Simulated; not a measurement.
# HfSeS4: what a guessed cell relaxes into, part 3 of 3

The task: take a trial cell of HfSeS4 to zero force and stress.

DFT PBE, scalar-relativistic, plane waves, PAW. Earlier steps stand in the parts before.

## Step 4: Full relaxation

The end of the coarse run is made exact in the group found at a tolerance of 0.06 Å and reduced to its primitive cell.

File input.yaml:

```yaml
crystal:
  lattice:
    - [0.0, 3.718836974, 3.718836974]
    - [3.718836974, 0.0, 3.718836974]
    - [3.718836974, 3.718836974, 0.0]
  atoms:
    - { symbol: Hf, position: [0.0, 0.0, 0.0] }
    - { symbol: Se, position: [0.25, 0.25, 0.25] }
    - { symbol: S, position: [0.6268267888, 0.6268267888, 0.1195196337] }
    - { symbol: S, position: [0.6268267888, 0.1195196337, 0.6268267888] }
    - { symbol: S, position: [0.1195196337, 0.6268267888, 0.6268267888] }
    - { symbol: S, position: [0.6268267888, 0.6268267888, 0.6268267888] }
basis:
  ecutwfc: 420
kpoints:
  mp_grid: { grid: [10, 10, 10] }
hamiltonian:
  xc: pbe
scf:
  occupations: { method: gaussian, width: 0.1 }
output:
  forces: true
  stress: true
  eigenvalues: true
  write_density: true
  write_potential: true
  elf: true
  volumetric_format: npy
relax:
  adjacent_minimum: "off"
  f_tol: 0.01
  max_steps: 80
  cell: { stress_tol: 0.05 }
```

Started as:

```bash
$ dft run input.yaml --threads 1 --pin off --max-ram 2560MiB --backend cpu --events-out ev --progress --plain --runs-dir out
```

The program printed:

```text
Warning: RAYON_NUM_THREADS=1 ignored (pool sized by the plan → 1); use --threads N
Engine: dft, x86_64-unknown-linux-gnu
Pseudopotentials: kind: paw
Pseudopotential: Hf, paw, valence charge 26, recommended cutoff 420 eV (normal), Hf.paw
Pseudopotential: Se, paw, valence charge 16, recommended cutoff 420 eV (normal), Se.paw
Pseudopotential: S, paw, valence charge 6, recommended cutoff 420 eV (normal), S.paw
Functional definition: PBE
  parameter kappa = 0.804
  parameter beta = 0.06672455060314922
  exchange = pbe_x(kappa = kappa, mu = beta*pi^2/3)
  correlation = pbe_c(beta = beta)
Crystal: 6 atoms, lattice volume = 102.861 Å³
Basis set: ecut = 420 eV, 1989 PW (Γ), exchange–correlation on 72×72×72 points (8 copies of the dense FFT grid, shifted against one another)
Bands: 40, of which v1, the nominal top of the filled ones, is band 33 counted from 1 (32 counted from 0)
Symmetry: 24 space group operations
Space group: F-43m (ITA 216), of the structure as read, at distance tolerance 4.7e-5 Å
k-points: 47 of 1000 (time reversal used)
Non-local potential: Hf, projectors of the file, l = 0: 3, l = 1: 2, l = 2: 2, l = 3: 3
Non-local potential: Se, projectors of the file, l = 0: 2, l = 1: 2, l = 2: 3, l = 3: 1
Non-local potential: S, projectors of the file, l = 0: 2, l = 1: 2, l = 2: 2
PAW form: soft (Blöchl's): semilocal exchange-correlation on the pseudo side does not see the compensation charge
PAW one-centre angular grid: Hf, 590 points (default); XC on 64 Gauss nodes
PAW one-centre angular grid: Se, 590 points (default); XC on 64 Gauss nodes
PAW one-centre angular grid: S, 110 points (default); XC on 64 Gauss nodes
Initial density: superposition of atomic densities (neutral atoms: chi_scale 0, normalization atom), corrected by the library's trained network
Initial wavefunctions: pseudopotential atomic-orbital guess
Functional: x = pbe(κ = 0.804, μ = 0.2195149727645171), c = pbe(β = 0.06672455060314922)
SCF iter   1: F=—  HF=-24795.840787 eV  |F-HF|=—  |Δ(HF+E_count)|=         —  Δρ=5.11e-3  dr2=5.80e-2  ethr=1.77e-3  ⟨swp⟩=5.4  Hψ=6734  notcnv=0
preconditioner: auto → Kerker (q_TF=auto, 2.534 Å⁻¹)  [metal: Δε(μ)=0.033 eV  Ē_g=10.271 eV  σ=0.100 eV  W_gap=0.18  n_scr=26 (ndim 8)  ℏωp=25.4 eV  f_vac=0.000  D(μ)=3.46/eV (n_scr^D=26)]
SCF iter   2: F=—  HF=-24795.834028 eV  |F-HF|=—  |Δ(HF+E_count)|=   6.76e-3  Δρ=2.57e-3  dr2=8.87e-3  ethr=8.79e-5  ⟨swp⟩=1.0  Hψ=2257  notcnv=0
SCF iter   3: F=—  HF=-24795.832881 eV  |F-HF|=—  |Δ(HF+E_count)|=   1.15e-3  Δρ=1.12e-3  dr2=1.93e-3  ethr=1.34e-5  ⟨swp⟩=2.7  Hψ=3051  notcnv=0
SCF iter   4: F=—  HF=-24795.832596 eV  |F-HF|=—  |Δ(HF+E_count)|=   2.85e-4  Δρ=5.21e-4  dr2=2.94e-4  ethr=2.92e-6  ⟨swp⟩=2.0  Hψ=3212  notcnv=0
SCF iter   5: F=—  HF=-24795.832538 eV  |F-HF|=—  |Δ(HF+E_count)|=   5.74e-5  Δρ=1.73e-4  dr2=2.79e-5  ethr=4.46e-7  ⟨swp⟩=2.0  Hψ=3017  notcnv=0
SCF iter   6: F=—  HF=-24795.832586 eV  |F-HF|=—  |Δ(HF+E_count)|=   4.78e-5  Δρ=8.97e-5  dr2=4.45e-6  ethr=4.23e-8  ⟨swp⟩=2.0  Hψ=3262  notcnv=0
SCF iter   7: F=—  HF=-24795.832588 eV  |F-HF|=—  |Δ(HF+E_count)|=   1.58e-6  Δρ=1.61e-5  dr2=2.39e-7  ethr=6.75e-9  ⟨swp⟩=2.0  Hψ=3310  notcnv=0
SCF iter   8: F=-24795.832588 eV  HF=-24795.832588 eV  |F-HF|=2.33e-9  |Δ(HF+E_count)|=   3.88e-8  Δρ=2.94e-6  dr2=9.75e-9  ethr=1.52e-10  ⟨swp⟩=10.3  Hψ=12521  notcnv=0
SCF 1 converged in 8 iterations: F = -24795.832588 eV  dr2 = 9.75e-9
relax step   1: F+E_penalty+E_count = -24795.83258755 eV  Δ(F+E_penalty+E_count) = +0.000e0 eV  max|allowed force component| = 7.691e-2 eV/Å  Δτ_max = 0.0000 Å  P = -0.609 GPa  Ω = 102.861 Å³  (8 SCF iters, dr2 threshold 1.00e-7 eV, accepted)
Crystal: 6 atoms, lattice volume = 102.165 Å³
Initial density: handed on by an earlier stage of this run
Initial wavefunctions: those handed on with the density
iter 1 solved again at ethr=5.00e-6 eV; its pass at ethr=3.10e-3 eV (dr2=3.30e-3 eV) is discarded
SCF iter   1: F=—  HF=-24795.836253 eV  |F-HF|=—  |Δ(HF+E_count)|=         —  Δρ=9.61e-4  dr2=3.10e-3  ethr=5.00e-6  ⟨swp⟩=2.4  Hψ=7889  notcnv=0
preconditioner: auto → Kerker (q_TF=auto, 2.537 Å⁻¹)  [metal: Δε(μ)=0.007 eV  Ē_g=10.293 eV  σ=0.100 eV  W_gap=0.04  n_scr=26 (ndim 8)  ℏωp=25.5 eV  f_vac=0.000  D(μ)=3.51/eV (n_scr^D=26)]
SCF iter   2: F=—  HF=-24795.835772 eV  |F-HF|=—  |Δ(HF+E_count)|=   4.81e-4  Δρ=3.23e-4  dr2=2.86e-4  ethr=4.69e-6  ⟨swp⟩=2.0  Hψ=2045  notcnv=0
SCF iter   3: F=—  HF=-24795.835746 eV  |F-HF|=—  |Δ(HF+E_count)|=   2.51e-5  Δρ=1.46e-4  dr2=4.84e-5  ethr=4.33e-7  ⟨swp⟩=2.0  Hψ=2690  notcnv=0
SCF iter   4: F=—  HF=-24795.835732 eV  |F-HF|=—  |Δ(HF+E_count)|=   1.44e-5  Δρ=8.53e-5  dr2=7.96e-6  ethr=7.33e-8  ⟨swp⟩=2.0  Hψ=3385  notcnv=0
SCF iter   5: F=-24795.835732 eV  HF=-24795.835732 eV  |F-HF|=3.04e-7  |Δ(HF+E_count)|=   1.56e-7  Δρ=1.77e-5  dr2=3.59e-7  ethr=9.09e-10  ⟨swp⟩=6.9  Hψ=12962  notcnv=0
SCF 2 converged in 5 iterations: F = -24795.835732 eV  dr2 = 3.59e-7
relax step   2: F+E_penalty+E_count = -24795.83573167 eV  Δ(F+E_penalty+E_count) = -3.144e-3 eV  max|allowed force component| = 3.985e-2 eV/Å  Δτ_max = 0.0045 Å  P = +0.030 GPa  Ω = 102.165 Å³  energy of the carried Pulay correction = +6.758e-5 eV  (5 SCF iters, dr2 threshold 6.00e-7 eV, accepted)
Crystal: 6 atoms, lattice volume = 102.209 Å³
iter 1 solved again at ethr=1.99e-7 eV; its pass at ethr=3.10e-3 eV (dr2=1.31e-4 eV) is discarded
SCF iter   1: F=—  HF=-24795.836415 eV  |F-HF|=—  |Δ(HF+E_count)|=         —  Δρ=2.40e-4  dr2=1.07e-4  ethr=1.99e-7  ⟨swp⟩=2.2  Hψ=7577  notcnv=0
preconditioner: auto → Kerker (q_TF=auto, 2.536 Å⁻¹)  [metal: Δε(μ)=0.018 eV  Ē_g=10.290 eV  σ=0.100 eV  W_gap=0.10  n_scr=26 (ndim 8)  ℏωp=25.4 eV  f_vac=0.000  D(μ)=3.45/eV (n_scr^D=26)]
SCF iter   2: F=—  HF=-24795.836401 eV  |F-HF|=—  |Δ(HF+E_count)|=   1.32e-5  Δρ=1.42e-4  dr2=3.43e-5  ethr=1.62e-7  ⟨swp⟩=1.1  Hψ=1884  notcnv=0
SCF iter   3: F=—  HF=-24795.836436 eV  |F-HF|=—  |Δ(HF+E_count)|=   3.44e-5  Δρ=3.87e-5  dr2=3.43e-6  ethr=5.19e-8  ⟨swp⟩=2.0  Hψ=2440  notcnv=0
SCF iter   4: F=—  HF=-24795.836435 eV  |F-HF|=—  |Δ(HF+E_count)|=   7.90e-7  Δρ=1.76e-5  dr2=2.86e-7  ethr=5.20e-9  ⟨swp⟩=2.0  Hψ=3375  notcnv=0
SCF iter   5: F=-24795.836435 eV  HF=-24795.836435 eV  |F-HF|=5.94e-9  |Δ(HF+E_count)|=   3.55e-8  Δρ=6.16e-6  dr2=2.48e-8  ethr=1.50e-10  ⟨swp⟩=8.0  Hψ=11975  notcnv=0
SCF 3 converged in 5 iterations: F = -24795.836435 eV  dr2 = 2.48e-8
  Residual-converged pass: ⟨swp⟩=1.0  Hψ=2068  notcnv=0  max |occ|·‖R‖ = 7.1e-9 eV (tolerance 1.0e-8 eV)  dr2=2.48e-8  dr2_onsite=4.98e-9  max |Δocc| = 5.1e-12
relax step   3: F+E_penalty+E_count = -24795.83643500 eV  Δ(F+E_penalty+E_count) = -7.033e-4 eV  max|allowed force component| = 1.012e-3 eV/Å  Δτ_max = 0.0050 Å  P = +0.020 GPa  Ω = 102.209 Å³  energy of the carried Pulay correction = +6.334e-5 eV  (5 SCF iters, dr2 threshold 9.93e-8 eV, accepted)
Initial wavefunctions: pseudopotential atomic-orbital guess (no wavefunctions were taken with the density)
iter 1 solved again at ethr=1.45e-7 eV; its pass at ethr=3.10e-3 eV (dr2=9.59e-5 eV) is discarded
SCF iter   1: F=—  HF=-24795.836330 eV  |F-HF|=—  |Δ(HF+E_count)|=         —  Δρ=7.08e-6  dr2=2.58e-8  ethr=1.45e-7  ⟨swp⟩=3.0  Hψ=11387  notcnv=0
eigensolver tolerance schedule: the retry pair's looser diagonalisation over-reported the residual by 3712.92 of it (diagonalisation noise at 0.21 of the residual, at the tolerance the schedule requests for it); recorded, not acted on — ethr = c·dr2/N_el stays at c = 1.0e-1
preconditioner: auto → Kerker (q_TF=auto, 2.536 Å⁻¹)  [metal: Δε(μ)=0.017 eV  Ē_g=10.290 eV  σ=0.100 eV  W_gap=0.10  n_scr=26 (ndim 8)  ℏωp=25.4 eV  f_vac=0.000  D(μ)=3.45/eV (n_scr^D=26)]
SCF iter   2: F=—  HF=-24795.836369 eV  |F-HF|=—  |Δ(HF+E_count)|=   3.87e-5  Δρ=4.90e-6  dr2=1.55e-8  ethr=3.91e-11  ⟨swp⟩=2.5  Hψ=3499  notcnv=0
SCF iter   3: F=—  HF=-24795.836369 eV  |F-HF|=—  |Δ(HF+E_count)|=   1.92e-9  Δρ=2.43e-6  dr2=3.73e-9  ethr=2.35e-11  ⟨swp⟩=2.0  Hψ=2655  notcnv=0
SCF iter   4: F=—  HF=-24795.836369 eV  |F-HF|=—  |Δ(HF+E_count)|=  5.71e-10  Δρ=5.73e-7  dr2=6.49e-10  ethr=5.66e-12  ⟨swp⟩=2.0  Hψ=2899  notcnv=0
SCF iter   5: F=—  HF=-24795.836369 eV  |F-HF|=—  |Δ(HF+E_count)|=  1.02e-10  Δρ=3.18e-7  dr2=1.62e-10  ethr=1.00e-12  ⟨swp⟩=2.0  Hψ=3402  notcnv=0
SCF iter   6: F=-24795.836369 eV  HF=-24795.836369 eV  |F-HF|=2.18e-11  |Δ(HF+E_count)|=  3.64e-12  Δρ=9.37e-8  dr2=1.41e-11  ethr=1.00e-12  ⟨swp⟩=5.0  Hψ=8266  notcnv=0
SCF 4 converged in 6 iterations: F = -24795.836369 eV  dr2 = 1.41e-11
relax step   4: F+E_penalty+E_count = -24795.83636890 eV  Δ(F+E_penalty+E_count) = +6.611e-5 eV  max|allowed force component| = 1.010e-3 eV/Å  Δτ_max = 0.0000 Å  P = +0.020 GPa  Ω = 102.209 Å³  stress off target by 2.02e-2 GPa  SCF on the basis re-selected at this cell (its energy is not comparable with the rows above)  (6 SCF iters)
basis re-selected at this cell: Δ(F+E_penalty+E_count) = +6.611e-5 eV, ΔP = -0.000 GPa vs the last step (what re-selecting the basis moved, of the pressure what is left beyond the Pulay correction that the steps carried, after the strain that the cell walked since its last selection, with what the two solves' SCF thresholds leave and, on support functions, any second-order correction that the steps lacked; it is no measure of the basis error at this ecutwfc). This SCF's stress stands 2.02e-2 GPa from its target on what of the cell is left free (relax.cell.stress_tol is 5.00e-2 GPa) and its largest allowed force component is 1.01e-3 eV/Å (relax.f_tol is 1.00e-2 eV/Å): within both
SCF converged after 6 iterations
Free energy (F): -24795.836369 eV
Harris-Foulkes:  -24795.836369 eV  (|F-HF|=2.18e-11)
Internal energy: -24795.819096 eV  (E = F + TS)
E sigma→0 (E₀):  -24795.827733 eV
Entropy (-TS):   -0.017272 eV (-2.879 meV/atom)
Fermi energy:    12.829966 eV
--- Per-component energies (eV) ---
  E_band       = -359.118777
  E_kinetic    = 957.057588
  E_local      = -8887.165720  (includes V_loc(G=0)·N_el)
  E_nonlocal   = -1723.331904
  E_hartree    = 4186.277289
  E_xc         = -788.926726
  E_vxc        = -709.825325  (∫ρ·V_xc dr)
  E_paw        = -11235.367669  (= ΣΔE_a)
  E_vpaw       = 1631.592648  (= ΣTr[D̂ρ^β])
  E_aug_tail   = -0.000580  (compensation charges beyond the density's cutoff)
  E_ewald      = -7304.361375
  E_smearing   = -0.017272  (= −TS)
  E_closure    = 0.000000  (closes the sum)
  Σ components = -24795.836369   (vs F -24795.836369, Δ=0.00e0)
--- Forces (eV/Å), atoms counted from 1 ---
  atom   1  Hf     0.00000000    -0.00000000    -0.00000000
  atom   2  Se     0.00000000    -0.00000000    -0.00000000
  atom   3  S     -0.00100963    -0.00100963     0.00100963
  atom   4  S     -0.00100963     0.00100963    -0.00100963
  atom   5  S      0.00100963    -0.00100963    -0.00100963
  atom   6  S      0.00100963     0.00100963     0.00100963
  max |Σ_I F_I| component: 9.61e-17 eV/Å
--- Stress (GPa, compression-positive) ---
        0.020206       0.000000       0.000000
        0.000000       0.020206       0.000000
        0.000000       0.000000       0.020206
  P = ⅓ Tr σ = 0.0202 GPa (0.202 kbar)
--- Band table (eV; the first three rows and the last of 47) ---
  k-point 0: bands = ["-50.9901", "-34.4828", "-34.4828", "-34.4819", "-34.4819", "-34.4819", "-19.5108", "-19.5108", "-19.5108", "-4.2201", "-0.9908", "-0.9908", "-0.9908", "-0.9823", "-0.9790", "-0.9790", "-0.9790", "0.7957", "0.7957", "0.7957", "0.9309", "4.0635", "6.0416", "6.0416", "6.0416", "7.6140", "7.6140", "10.7544", "10.7544", "10.7544", "13.3842", "13.9196", "13.9196", "13.9196", "14.9805", "14.9805", "14.9805", "15.4122", "15.4122", "15.4122"]
  k-point 1: bands = ["-50.9901", "-34.4828", "-34.4828", "-34.4819", "-34.4819", "-34.4819", "-19.5112", "-19.5109", "-19.5109", "-4.1593", "-0.9916", "-0.9904", "-0.9904", "-0.9820", "-0.9792", "-0.9792", "-0.9790", "0.4329", "0.7771", "0.7771", "1.0156", "4.2726", "6.1032", "6.1032", "6.2455", "7.6376", "7.6376", "10.4923", "10.8410", "10.8410", "13.5210", "13.5210", "13.7630", "13.9271", "14.7890", "15.0167", "15.0167", "15.2978", "15.3426", "15.3426"]
  k-point 2: bands = ["-50.9901", "-34.4828", "-34.4828", "-34.4819", "-34.4819", "-34.4819", "-19.5122", "-19.5110", "-19.5110", "-3.9823", "-0.9950", "-0.9892", "-0.9892", "-0.9811", "-0.9798", "-0.9798", "-0.9790", "-0.1951", "0.7293", "0.7293", "1.0020", "4.7057", "6.2552", "6.2552", "6.7963", "7.7409", "7.7409", "10.1657", "11.0156", "11.0156", "12.8209", "12.8209", "13.6904", "13.9468", "14.3705", "14.7722", "14.7722", "15.3590", "15.3590", "15.7806"]
  k-point 46: bands = ["-50.9901", "-34.4828", "-34.4828", "-34.4819", "-34.4819", "-34.4819", "-19.5139", "-19.5130", "-19.5123", "-2.6388", "-2.0211", "-0.9861", "-0.9846", "-0.9843", "-0.9835", "-0.9831", "-0.9802", "-0.9753", "-0.3868", "0.3152", "1.2087", "6.3875", "6.5834", "7.1874", "8.7410", "9.1131", "9.1980", "9.5532", "9.6885", "10.9114", "11.6614", "11.9813", "12.8272", "12.9882", "13.2610", "13.4994", "14.4126", "14.7373", "15.1027", "15.1398"]
--- Relaxed structure (3 steps of the walk, 3 accepted, 1 SCFs on fresh bases) ---
  F+E_penalty+E_count = -24795.83636890 eV   max|allowed force component| = 1.010e-3 eV/Å   (the final SCF, on the basis selected at the relaxed cell)
  cell:  # Å, volume = 102.2087 Å³
    - [-8.356410133948766e-33, 3.7109568431156363, 3.7109568431156363]
    - [3.7109568431156363, -2.0381488131582302e-34, 3.7109568431156363]
    - [3.7109568431156363, 3.7109568431156363, -1.5489930980002593e-32]
  atoms:
    - { symbol: Hf, position: [-1.2172218666380026e-17, -1.2133346220323528e-17, -1.2152782443351774e-17] }
    - { symbol: Se, position: [0.25, 0.25, 0.25] }
    - { symbol: S, position: [0.6275579346146746, 0.6275579346146746, 0.1173261961559765] }
    - { symbol: S, position: [0.6275579346146746, 0.1173261961559765, 0.6275579346146745] }
    - { symbol: S, position: [0.1173261961559765, 0.6275579346146746, 0.6275579346146745] }
    - { symbol: S, position: [0.6275579346146746, 0.6275579346146746, 0.6275579346146746] }
```

Wall time 74 s (1 thread of Intel Xeon Platinum 8375C at 2.90GHz (Ice Lake), shared host); peak memory 0.53 GiB.

Step by step:

| step | energy from step 1 (eV/cell) | largest force component (eV/Å) | pressure (GPa) | volume (Å³) |
| --- | --- | --- | --- | --- |
| 1 | 0.0000 | 0.0769 | -0.61 | 102.86 |
| 2 | -0.0031 | 0.0399 | 0.03 | 102.17 |
| 3 | -0.0038 | 0.0010 | 0.02 | 102.21 |
| 4 | -0.0038 | 0.0010 | 0.02 | 102.21 |

Step 1 is the start. Step 4 repeats the geometry before it on a plane-wave basis chosen anew for that cell, so its energy need not be comparable with the rows above.

Lengths and angles in the start's conventional setting:

|  | before | after | change |
| --- | --- | --- | --- |
| a (Å) | 7.438 | 7.422 | -0.2 % |
| b (Å) | 7.438 | 7.422 | -0.2 % |
| c (Å) | 7.438 | 7.422 | -0.2 % |
| volume (Å³/atom) | 17.14 | 17.03 | -0.6 % |
| shortest distance (Å) | 2.591 | 2.570 | -0.8 % |
| space group (0.01 Å) | F-43m | F-43m | same |

Forces and stress were held to the start's 24 operations: a distortion of lower symmetry was not tested.

The maps below are laid out on this run's own conventional cell (a, b, c = 7.422, 7.422, 7.422 Å).

Density in a lattice plane of the grid's cell (edges 7.42 and 7.42 Å, at 0.128 of the third edge), which holds S.

Ten even steps from ' ' (0.12 e/Å³) to '@' (1.10 e/Å³):
```
++--..                ..::**@@@@@@**--..    ..--
..                    ..--%%##--##@@++..        
        ..::::..      ..==%%##::**@@++..        
      ..::====--::      ::**@@@@@@**--........  
      ..::==++==::..      ::==++==--::--==++==::
::      ::--====::..        ........--**@@@@@@**
==..      ..::::..                ..++@@**::##%%
--..                    ..        ..++@@##--##%%
::..                ..--++--..    ..--**@@@@@@**
..::--==--::        ::**%%**::        ::--==--::
::**@@@@@@**--..    ..--++--..                ..
--%%##--##@@++..        ..                    ..
==%%##::**@@++..                ..::::..      ..
::**@@@@@@**--........        ..::====--::      
  ::==++==--::--==++==::      ..::==++==::..    
    ........--**@@@@@@**::      ::--====::..    
          ..++@@**::##%%==..      ..::::..      
..        ..++@@##--##%%--..                    
++--..    ..--**@@@@@@**::..                ..--
%%**::        ::--==--::..::--==--::        ::**
```
Columns run along the first of these edges and rows up along the second, over one cell in 24 and 20 even steps from the bottom left corner. Atoms in the plane (fractional): S at (0.37, 0.13), S at (0.87, 0.63), S at (0.13, 0.37), S at (0.63, 0.87).

ELF in the same plane.

Values, 12 rows by 12 columns:
```
0.15 0.14 0.36 0.23 0.10 0.10 0.67 0.59 0.58 0.81 0.21 0.09
0.12 0.36 0.75 0.69 0.42 0.10 0.73 0.58 0.43 0.69 0.21 0.21
0.39 0.23 0.69 0.75 0.69 0.23 0.39 0.81 0.69 0.39 0.69 0.81
0.73 0.10 0.42 0.69 0.75 0.36 0.12 0.21 0.21 0.69 0.43 0.58
0.67 0.10 0.10 0.23 0.36 0.14 0.14 0.09 0.21 0.81 0.58 0.59
0.31 0.67 0.73 0.39 0.12 0.15 0.34 0.14 0.12 0.39 0.73 0.67
0.67 0.59 0.58 0.81 0.21 0.09 0.15 0.14 0.36 0.23 0.10 0.10
0.73 0.58 0.43 0.69 0.21 0.21 0.12 0.36 0.75 0.69 0.42 0.10
0.39 0.81 0.69 0.39 0.69 0.81 0.39 0.23 0.69 0.75 0.69 0.23
0.12 0.21 0.21 0.69 0.43 0.58 0.73 0.10 0.42 0.69 0.75 0.36
0.14 0.09 0.21 0.81 0.58 0.59 0.67 0.10 0.10 0.23 0.36 0.14
0.34 0.14 0.12 0.39 0.73 0.67 0.31 0.67 0.73 0.39 0.12 0.15
```
Columns run along the first of these edges and rows up along the second, over one cell in 12 and 12 even steps from the bottom left corner. Atoms in the plane (fractional): S at (0.37, 0.13), S at (0.87, 0.63), S at (0.13, 0.37), S at (0.63, 0.87).

Both are smooth fields of the valence electrons: close to the nuclei they are not physical.

Outside the cores ELF peaks at 0.89 beside S, off the lines to its neighbours, 0.8 Å from S; 0.83 in the shell around Se, 0.8 Å from Se.

## Step 5: Summary of results

This closing draws on all 3 parts. Changes of volume or cell count from the first structure of part 1.

| quantity | value |
| --- | --- |
| symmetry at the end (tolerance 0.05 Å) | space group F-43m (No. 216) |
| conventional cell | a = 7.422 Å, b = 7.422 Å, c = 7.422 Å, α = 90.00°, β = 90.00°, γ = 90.00° |
| volume | 17.03 Å³/atom |
| energy over the elements | +0.48 eV/atom |
| gap on the mesh | none (metal) |

The space group F-43m (No. 216) is kept, and the volume per atom shrinks by 28.6 % from the first guess. The formation energy is positive, so the separate elements lie lower. No finished test with a distortion of lower symmetry is shown, so the end may be a saddle point. Spin-orbit coupling is left out for Hf.
